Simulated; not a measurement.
# EuOs (CsCl type): response to moved atoms and strain, part 2 of 2

Aim: move atoms of EuOs (CsCl type) or strain its cell, and read the forces, the stress and the rise in energy. The cell was built by placing the elements on the sites of a structure type; the runs don't test whether it is the stable form.

DFT PBE, scalar-relativistic, plane waves, PAW.

### 5 Strain e4 = +0.02, atoms carried along

Contents of input.yaml:

```yaml
crystal:
  lattice:
    - [3.4560940622, 0.0, 0.0]
    - [0.0, 3.4560940622, 0.0345609406]
    - [0.0, 0.0345609406, 3.4560940622]
  atoms:
    - { symbol: Eu, position: [0.0, 0.0, 0.0], spin: 7.01 }
    - { symbol: Os, position: [0.5, 0.5, 0.5] }
basis:
  ecutwfc: 420
  ecutrho_ratio: 4
kpoints:
  mp_grid: { grid: [10, 10, 10] }
hamiltonian:
  xc: pbe
scf:
  occupations: { method: gaussian, width: 0.05 }
output:
  forces: true
  stress: true
  eigenvalues: true
  populations: true
magnetization:
  spin_polarized: true
```

On the command line:

```
dft run input.yaml --threads 2 --pin off --max-ram 2662MiB --backend cpu --events-out ev --progress --plain --runs-dir out
```

The log of the run (excerpt; [...] marks lines left out):

```text
Warning: where an SCF of this run starts from atoms to list the orders of its open shells, Eu (site 0, from 0) starts with 6.32 μB on its 4f shell and 0.68 μB on its 5d shell, in the place of the 7.01 μB that the deck gives it: its open shells can hold no more by Hund's first rule. To [...]
Warning: RAYON_NUM_THREADS=2 ignored (pool sized by the plan → 2); use --threads N
Eu: projections on atomic orbitals take those of the free atom [Kr 4d10] 4f7 5s2 5p6 5d0 6s2, of charge +0.00 (hamiltonian.pseudopotentials.projection_atoms); the dataset's partial waves leave at most 1.0e-3 of an orbital's norm unspanned inside its sphere
[...]
Pseudopotentials: kind: paw
Pseudopotential: Eu, paw, valence charge 17, recommended cutoff 420 eV (normal), Eu.paw
Pseudopotential: Os, paw, valence charge 16, recommended cutoff 420 eV (normal), Os.paw
Functional definition: PBE
[...]
Crystal: 2 atoms, lattice volume = 41.277 Å³
[...]
SCF converged after 21 iterations
Magnetization: 5.7860 μB (19.3930 up, 13.6070 down)
Absolute magnetization: 7.2356 μB (∫|ρ↑−ρ↓|, with the PAW one-centre terms)
Spin contamination: 0.5635 ħ² per cell (⟨S²⟩ above its minimum at these occupations)
Per-site moments (μB) at R_I (Å): [(6.368374445907094, 1.2264222987486897), (-0.6931522091209826, 1.2264222987486897)]
Free energy (F): -20149.886408 eV
[...]
E sigma→0 (E₀):  -20149.883103 eV
Entropy (-TS):   -0.006611 eV (-3.305 meV/atom)
Fermi energy:    17.553397 eV
[...]
--- Forces (eV/Å), atoms counted from 1 ---
  atom   1  Eu     0.00000000    -0.00000000    -0.00000000
  atom   2  Os     0.00000000    -0.00000000    -0.00000000
[...]
--- Stress (GPa, compression-positive) ---
        0.078463       0.000000       0.000000
        0.000000       0.081628      -0.582992
        0.000000      -0.582992       0.081628
  P = ⅓ Tr σ = 0.0806 GPa (0.806 kbar)
--- Band table (eV; the first three rows and the last of 372) ---
[... band rows left out ...]
[...]
--- Löwdin populations: 2 sites ---
  site symbol       q [e]    m [muB]
     0     Eu     17.3882     6.5946
     1     Os     15.5504    -0.8141
  spilling = 0.001861 (of n_electrons = 33.000000)
```

Run time: 26 s. Hardware: 2 threads of Arm Neoverse V2, shared host; peak memory 0.66 GiB.

This gives: volume 20.639 Å³/atom, pressure 0.08 GPa, metallic, spin moments in the atoms' spheres Eu 6.37; Os -0.69 μB.

### 6 All atoms moved at random (σ = 0.15 Å), cell strained at random (1 %)

Contents of input.yaml:

```yaml
crystal:
  lattice:
    - [3.4723465064, 0.0140587349, -0.0276154935]
    - [0.0140587349, 3.4449441762, 0.03617068]
    - [-0.0276154935, 0.03617068, 3.4245411153]
  atoms:
    - { symbol: Eu, position: [0.0586972796, 0.0123197475, 0.0128873497], spin: 7.01 }
    - { symbol: Os, position: [0.4413027204, 0.4876802525, 0.4871126503] }
basis:
  ecutwfc: 420
  ecutrho_ratio: 4
kpoints:
  mp_grid: { grid: [10, 10, 10] }
hamiltonian:
  xc: pbe
scf:
  occupations: { method: gaussian, width: 0.05 }
output:
  forces: true
  stress: true
  eigenvalues: true
  populations: true
magnetization:
  spin_polarized: true
```

On the command line:

```
dft run input.yaml --threads 2 --pin off --max-ram 2662MiB --backend cpu --events-out ev --progress --plain --runs-dir out
```

The log of the run (excerpt; [...] marks lines left out):

```text
Warning: where an SCF of this run starts from atoms to list the orders of its open shells, Eu (site 0, from 0) starts with 6.32 μB on its 4f shell and 0.68 μB on its 5d shell, in the place of the 7.01 μB that the deck gives it: its open shells can hold no more by Hund's first rule. To [...]
Warning: RAYON_NUM_THREADS=2 ignored (pool sized by the plan → 2); use --threads N
Eu: projections on atomic orbitals take those of the free atom [Kr 4d10] 4f7 5s2 5p6 5d0 6s2, of charge +0.00 (hamiltonian.pseudopotentials.projection_atoms); the dataset's partial waves leave at most 1.0e-3 of an orbital's norm unspanned inside its sphere
[...]
[... 4 set-up lines as earlier in the session ...]
[...]
Crystal: 2 atoms, lattice volume = 40.957 Å³
[...]
SCF converged after 23 iterations
Magnetization: 5.6740 μB (19.3370 up, 13.6630 down)
Absolute magnetization: 7.2867 μB (∫|ρ↑−ρ↓|, with the PAW one-centre terms)
Spin contamination: 0.6274 ħ² per cell (⟨S²⟩ above its minimum at these occupations)
Per-site moments (μB) at R_I (Å): [(6.2628072167048785, 1.1040047860355593), (-0.7195698242865003, 1.1040047860355593)]
Free energy (F): -20149.411366 eV
[...]
E sigma→0 (E₀):  -20149.409102 eV
Entropy (-TS):   -0.004529 eV (-2.264 meV/atom)
Fermi energy:    17.698385 eV
[...]
--- Forces (eV/Å), atoms counted from 1 ---
  atom   1  Eu    -1.97726634    -0.51841066    -0.64198888
  atom   2  Os     1.97729877     0.51841948     0.64199864
[...]
--- Stress (GPa, compression-positive) ---
        0.862004       0.786127       1.707547
        0.786127       8.820699      -0.756050
        1.707547      -0.756050       8.623653
  P = ⅓ Tr σ = 6.1021 GPa (61.021 kbar)
--- Band table (eV; the first three rows and the last of 1008) ---
[... band rows left out ...]
[...]
--- Löwdin populations: 2 sites ---
  site symbol       q [e]    m [muB]
     0     Eu     17.4245     6.5741
     1     Os     15.5186    -0.9043
  spilling = 0.001726 (of n_electrons = 33.000000)
```

Wall time 2.1 min (2 threads of Arm Neoverse V2, shared host); peak memory 1.4 GiB.

Read off: volume 20.478 Å³/atom, pressure 6.10 GPa, a metal on this mesh, spin moments in the atoms' spheres Eu 6.26; Os -0.72 μB.

Forces on the atoms, as numbers:

```csv
atom,x (eV/Å),y (eV/Å),z (eV/Å)
Eu1,-1.977,-0.518,-0.642
Os2,1.977,0.518,0.642
```

### 7 All atoms moved at random (σ = 0.03 Å), cell strained at random (1 %)

Contents of input.yaml:

```yaml
crystal:
  lattice:
    - [3.432684872, -0.0070632185, -0.0213275652]
    - [-0.0070632185, 3.432257268, -0.008778859]
    - [-0.0213275652, -0.008778859, 3.4471890625]
  atoms:
    - { symbol: Eu, position: [-0.0092758794, 0.0015615431, 0.001670006], spin: 7.01 }
    - { symbol: Os, position: [0.5092758794, 0.4984384569, 0.498329994] }
basis:
  ecutwfc: 420
  ecutrho_ratio: 4
kpoints:
  mp_grid: { grid: [10, 10, 10] }
hamiltonian:
  xc: pbe
scf:
  occupations: { method: gaussian, width: 0.05 }
output:
  forces: true
  stress: true
  eigenvalues: true
  populations: true
magnetization:
  spin_polarized: true
```

On the command line:

```
dft run input.yaml --threads 2 --pin off --max-ram 2662MiB --backend cpu --events-out ev --progress --plain --runs-dir out
```

The log of the run (excerpt; [...] marks lines left out):

```text
Warning: where an SCF of this run starts from atoms to list the orders of its open shells, Eu (site 0, from 0) starts with 6.32 μB on its 4f shell and 0.68 μB on its 5d shell, in the place of the 7.01 μB that the deck gives it: its open shells can hold no more by Hund's first rule. To [...]
Warning: RAYON_NUM_THREADS=2 ignored (pool sized by the plan → 2); use --threads N
Eu: projections on atomic orbitals take those of the free atom [Kr 4d10] 4f7 5s2 5p6 5d0 6s2, of charge +0.00 (hamiltonian.pseudopotentials.projection_atoms); the dataset's partial waves leave at most 1.0e-3 of an orbital's norm unspanned inside its sphere
[...]
[... 4 set-up lines as earlier in the session ...]
[...]
Crystal: 2 atoms, lattice volume = 40.612 Å³
[...]
SCF converged after 21 iterations
Magnetization: 5.8052 μB (19.4026 up, 13.5974 down)
Absolute magnetization: 7.1982 μB (∫|ρ↑−ρ↓|, with the PAW one-centre terms)
Spin contamination: 0.5390 ħ² per cell (⟨S²⟩ above its minimum at these occupations)
Per-site moments (μB) at R_I (Å): [(6.351676348114189, 1.2096295100699503), (-0.6636325606582325, 1.2096295100699503)]
Free energy (F): -20149.871522 eV
[...]
E sigma→0 (E₀):  -20149.868188 eV
Entropy (-TS):   -0.006667 eV (-3.334 meV/atom)
Fermi energy:    17.899609 eV
[...]
--- Forces (eV/Å), atoms counted from 1 ---
  atom   1  Eu     0.34957098    -0.05737731    -0.05670490
  atom   2  Os    -0.34956649     0.05737654     0.05670431
[...]
--- Stress (GPa, compression-positive) ---
        1.797914       0.114047       0.365860
        0.114047       2.021437       0.167154
        0.365860       0.167154       1.941891
  P = ⅓ Tr σ = 1.9204 GPa (19.204 kbar)
--- Band table (eV; the first three rows and the last of 1008) ---
[... band rows left out ...]
[...]
--- Löwdin populations: 2 sites ---
  site symbol       q [e]    m [muB]
     0     Eu     17.4035     6.5852
     1     Os     15.5367    -0.7854
  spilling = 0.001814 (of n_electrons = 33.000000)
```

Run time: 2.1 min. Hardware: 2 threads of Arm Neoverse V2, shared host; peak memory 1.4 GiB.

This gives: volume 20.306 Å³/atom, pressure 1.92 GPa, no gap, spin moments in the atoms' spheres Eu 6.35; Os -0.66 μB.

Forces on the atoms, as numbers:

```csv
atom,x (eV/Å),y (eV/Å),z (eV/Å)
Eu1,0.350,-0.057,-0.057
Os2,-0.350,0.057,0.057
```

### 8 The distortions side by side

The summary covers parts 1 to 2.

| change | change of free energy (meV/atom) | largest force (eV/Å) | largest change of stress (GPa) |
| --- | --- | --- | --- |
| atom 2 (Os) moved 0.05 Å along z | 3.28 | 0.262 | 0.12 |
| atom 1 (Eu) moved 0.08 Å along y | 8.37 | 0.417 | 0.31 |
| strain e2 = +0.02, atoms carried along | 2.72 | 0.000 | 2.18 |
| strain e4 = +0.02, atoms carried along | 0.74 | 0.000 | 0.58 |
| all atoms moved at random (σ = 0.15 Å), cell strained at random (1 %) | 238.26 | 2.143 | 8.77 |
| all atoms moved at random (σ = 0.03 Å), cell strained at random (1 %) | 8.18 | 0.359 | 1.98 |

Moving atom 2 by 0.05 Å meets a restoring force of 0.262 eV/Å along the move, a force constant of about 5.2 eV/Å². Moving atom 1 by 0.08 Å meets a restoring force of 0.417 eV/Å along the move, a force constant of about 5.2 eV/Å². The strain e2 = +0.02 changes that stress component by -2.18 GPa (compression positive), a ratio of 109 GPa; that is a secant over a finite strain with the atoms carried along, not the elastic constant. The strain e4 = +0.02 changes that stress component by -0.58 GPa (compression positive), a ratio of 29 GPa; that is a secant over a finite strain with the atoms carried along, not the elastic constant. No change lowers the energy by more than 0.5 meV/atom; other distortions weren't tried. Spin–orbit coupling is left out, though the cell holds Os; in elements this heavy it can shift levels and gaps by tenths of an eV. No U acts on the 4f shell, so its levels can lie too near the Fermi level.
